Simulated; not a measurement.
# triplet SnHBrOF2 at 4 levels

Wanted: a comparison of 4 runs (UHF/3-21G, UHF/def2-SVP, U-wB97X/def2-SVP, UBLYP/def2-SVP) of triplet SnHBrOF2. 

Program for the calculation: unnamed code.

84 further runs of the same task are left out: 2 that didn't finish, 82 set aside as unsound or not needed. Runs told in other sessions of the task aren't counted.

## (1) The molecule

The species is SnHBrOF2 (6 atoms), meant as a triplet with charge 0. As SMILES of the parent species, `[OH][Sn]([F])([F])[Br]`. Geometry: relaxed at PBE0-D4/def2-TZVP. This is one conformer, not always the lowest. That shape belongs to the parent species and isn't relaxed for this state.

Bond lengths: O1–Sn2 1.925 Å, Sn2–F3 1.886 Å, Sn2–F4 1.895 Å, Sn2–Br5 2.424 Å, O1–H6 0.962 Å. Angles: O1–Sn2–F3 105.7°, O1–Sn2–F4 109.6°, O1–Sn2–Br5 115.8°, F3–Sn2–F4 105.9°, F3–Sn2–Br5 110.7°, F4–Sn2–Br5 108.6°, Sn2–O1–H6 113.6°.

## (2) The energy at UHF/3-21G (run 1)

Input file run.yaml:

```yaml
crystal:
  periodic: [false, false, false]
  atoms:
    - {symbol: O, position_ang: [-0.508100, 0.063600, 1.499700]}
    - {symbol: Sn, position_ang: [-0.078900, -0.013200, -0.374900]}
    - {symbol: F, position_ang: [-1.653500, 0.495100, -1.280000]}
    - {symbol: F, position_ang: [0.253500, -1.809000, -0.879000]}
    - {symbol: Br, position_ang: [1.795600, 1.350200, -1.085700]}
    - {symbol: H, position_ang: [0.233500, -0.150700, 2.073700]}
basis:
  gaussian:
    orbitals: 3-21G-spherical.json
output:
  orbitals: {seedname: orbitals}
hamiltonian:
  xc: hf
magnetization:
  spin_polarized: true
  initial_magnetization: 2
accuracy: high
```

The basis set 3-21G is read from a file made from the Basis Set Exchange's data (not shown).

On the command line:

```
dft run run.yaml --threads 1 --pin off --max-ram 2610MiB --events-out events.jsonl --progress --plain --runs-dir runs
```

What it wrote:

```text
Warning: RAYON_NUM_THREADS=1 ignored (pool sized by the plan → 1); use --threads N
Functional definition: HF
  name "HF"
  exchange = exact_x
  correlation = 0
1550 factors; integrals over basis functions are off by at most 2.6e-8 eV
mean field evaluation 1: about -240245.7056 eV, gradient 3.7e1 eV
mean field evaluation 2: about -240245.7864 eV, gradient 3.7e1 eV
mean field evaluation 4: about -240251.7045 eV, gradient 3.2e0 eV
mean field evaluation 8: about -240251.9069 eV, gradient 2.8e-1 eV
mean field evaluation 16: about -240251.9158 eV, gradient 4.3e-3 eV
mean field evaluation 32: about -240251.9037 eV, gradient 2.7e-2 eV
mean field evaluation 64: about -240251.3388 eV, gradient 2.4e0 eV
mean field evaluation 96: about -240250.8620 eV, gradient 3.8e-1 eV
mean field evaluation 128: about -240248.5675 eV, gradient 5.0e0 eV
mean field evaluation 160: about -240247.2714 eV, gradient 2.2e1 eV
mean field evaluation 192: about -240251.9635 eV, gradient 3.4e0 eV
mean field evaluation 224: about -240251.6421 eV, gradient 2.6e0 eV
mean field evaluation 256: about -240251.8871 eV, gradient 6.8e-1 eV
mean field evaluation 288: about -240251.7774 eV, gradient 2.0e0 eV
mean field evaluation 320: about -240245.7057 eV, gradient 3.7e1 eV
mean field evaluation 352: about -240251.8994 eV, gradient 1.4e-1 eV
mean field -240252.57775161 eV, -8829.1193833256 hartree, gradient 3.6e-8 eV, S^2 2.011522; 7 other end points of the search recorded, 0 dependent functions left out
reference -240252.57775161 eV, -8829.1193833256 hartree; 57, 55 occupied and 25, 27 virtual orbitals, 1550 factors
Total energy: -240252.57775161 eV, -8829.1193833256 hartree
```

Run time: 50 s. Hardware: 1 thread of Arm Neoverse V2, shared host; peak memory 0.45 GiB.

## (3) A single-point energy at UHF/def2-SVP (core potential) (run 2)

Input file input.yaml:

```yaml
crystal:
  periodic: [false, false, false]
  atoms:
    - {symbol: O, position_ang: [-0.508100, 0.063600, 1.499700]}
    - {symbol: Sn, position_ang: [-0.078900, -0.013200, -0.374900]}
    - {symbol: F, position_ang: [-1.653500, 0.495100, -1.280000]}
    - {symbol: F, position_ang: [0.253500, -1.809000, -0.879000]}
    - {symbol: Br, position_ang: [1.795600, 1.350200, -1.085700]}
    - {symbol: H, position_ang: [0.233500, -0.150700, 2.073700]}
basis:
  gaussian:
    orbitals: def2-SVP
magnetization:
  spin_polarized: true
  initial_magnetization: 2
hamiltonian:
  xc: hf
accuracy: high
output: {orbitals: {seedname: orbitals}}
```

On the command line:

```
dft run input.yaml --threads 1 --pin off --max-ram 2610MiB --events-out events.jsonl --progress --plain --runs-dir runs
```

What it wrote, cut to the lines that bear on the results:

```text
Warning: RAYON_NUM_THREADS=1 ignored (pool sized by the plan → 1); use --threads N
[... 2 set-up lines as earlier in the session ...]
[...]
2159 factors; integrals over basis functions are off by at most 1.1e-8 eV
[...]
mean field -83252.18886637 eV, -3059.4615104786 hartree, gradient 2.3e-8 eV, S^2 2.016927; 8 other end points of the search recorded, 0 dependent functions left out
reference -83252.18886637 eV, -3059.4615104786 hartree; 43, 41 occupied and 62, 64 virtual orbitals, 2159 factors
Total energy: -83252.18886637 eV, -3059.4615104786 hartree
```

It took 87 s on 1 thread of Arm Neoverse V2, shared host; peak memory 0.74 GiB.

## (4) The energy at U-wB97X/def2-SVP (core potential) (run 3)

Input file job.yaml:

```yaml
basis:
  gaussian: {orbitals: def2-SVP}
crystal:
  periodic: [false, false, false]
  atoms:
    - {symbol: O, position_ang: [-0.508100, 0.063600, 1.499700]}
    - {symbol: Sn, position_ang: [-0.078900, -0.013200, -0.374900]}
    - {symbol: F, position_ang: [-1.653500, 0.495100, -1.280000]}
    - {symbol: F, position_ang: [0.253500, -1.809000, -0.879000]}
    - {symbol: Br, position_ang: [1.795600, 1.350200, -1.085700]}
    - {symbol: H, position_ang: [0.233500, -0.150700, 2.073700]}
hamiltonian: {xc: {name: wB97X}}
accuracy: high
output: {orbitals: {seedname: orbitals}}
magnetization: {spin_polarized: true, initial_magnetization: 2}
```

On the command line:

```
dft run job.yaml --threads 1 --pin off --max-ram 2610MiB --events-out events.jsonl --progress --plain --runs-dir runs
```

What it wrote, cut to the lines that bear on the results:

```text
Warning: RAYON_NUM_THREADS=1 ignored (pool sized by the plan → 1); use --threads N
Functional definition: wB97X
  name "wB97X"
[...]
      + exact_x_lr(omega)
[...]
      + integral(e_c_pw_opposite_spin*poly(b97_u_opposite, 1, cos1, cos2, cos3, cos4))
2159 factors; integrals over basis functions are off by at most 1.1e-8 eV
365 factors; integrals over basis functions are off by at most 1.9e-9 eV
[...]
mean field -83357.94497540 eV, -3063.3479758015 hartree, gradient 2.0e-8 eV, S^2 2.011389; 6 other end points of the search recorded, 0 dependent functions left out
reference -83357.94497224 eV, -3063.3479756854 hartree; 43, 41 occupied and 62, 64 virtual orbitals, 2159 factors
Total energy: -83357.94497224 eV, -3063.3479756854 hartree
```

Run time: 4.4 min. Hardware: 1 thread of Arm Neoverse V2, shared host; peak memory 1.3 GiB.

## (5) The energy at UBLYP/def2-SVP (core potential) (run 4)

run.yaml: that of step 2 with these lines changed.

```diff
@@ -1 +1,4 @@
+basis:
+  gaussian:
+    orbitals: def2-SVP
 crystal:
@@ -9,9 +12,2 @@
     - {symbol: H, position_ang: [0.233500, -0.150700, 2.073700]}
-basis:
-  gaussian:
-    orbitals: 3-21G-spherical.json
-output:
-  orbitals: {seedname: orbitals}
-hamiltonian:
-  xc: hf
 magnetization:
@@ -19,2 +15,5 @@
   initial_magnetization: 2
+hamiltonian:
+  xc: {name: BLYP}
 accuracy: high
+output: {orbitals: {seedname: orbitals}}
```

On the command line:

```
dft run run.yaml --threads 1 --pin off --max-ram 2610MiB --events-out events.jsonl --progress --plain --runs-dir runs
```

What it wrote, cut to the lines that bear on the results:

```text
Warning: RAYON_NUM_THREADS=1 ignored (pool sized by the plan → 1); use --threads N
Functional definition: BLYP
  name "BLYP"
[...]
2159 factors; integrals over basis functions are off by at most 1.1e-8 eV
[...]
mean field -83357.12840966 eV, -3063.3179675639 hartree, gradient 2.5e-8 eV, S^2 2.002197; 10 other end points of the search recorded, 0 dependent functions left out
reference -83357.12846394 eV, -3063.3179695587 hartree; 43, 41 occupied and 62, 64 virtual orbitals, 2159 factors
Total energy: -83357.12846394 eV, -3063.3179695587 hartree
```

Wall time 67 s (1 thread of Arm Neoverse V2, shared host); peak memory 0.37 GiB.

## (6) All runs side by side

```
run                              level  core potential   energy (Eh)  HOMO energy (eV)  LUMO energy (eV)   ⟨S²⟩  wall time
  1                          UHF/3-21G            none  -8829.119383             -6.37             -1.49  2.012       50 s
  2      UHF/def2-SVP (core potential)        def2-SVP  -3059.461510             -6.75             -1.99  2.017       87 s
  3  U-wB97X/def2-SVP (core potential)        def2-SVP  -3063.347976             -6.49             -6.06  2.011    4.4 min
  4    UBLYP/def2-SVP (core potential)        def2-SVP  -3063.317970             -3.48                 –  2.002       67 s
```

## (7) Outcome

```
                                 quantity           value
                      run 4: total energy  -3063.31797 Eh
run 4: HOMO energy (highest over α and β)        -3.48 eV
                              run 4: ⟨S²⟩           2.002
```

In words: Totals of different functionals can't be ranked against each other. Some runs of one species differ in core potentials or relativity; totals across that change don't compare. In run 1 relativity is left out where basis or elements ask for it. All runs together took 7.8 min, the longest 4.4 min.
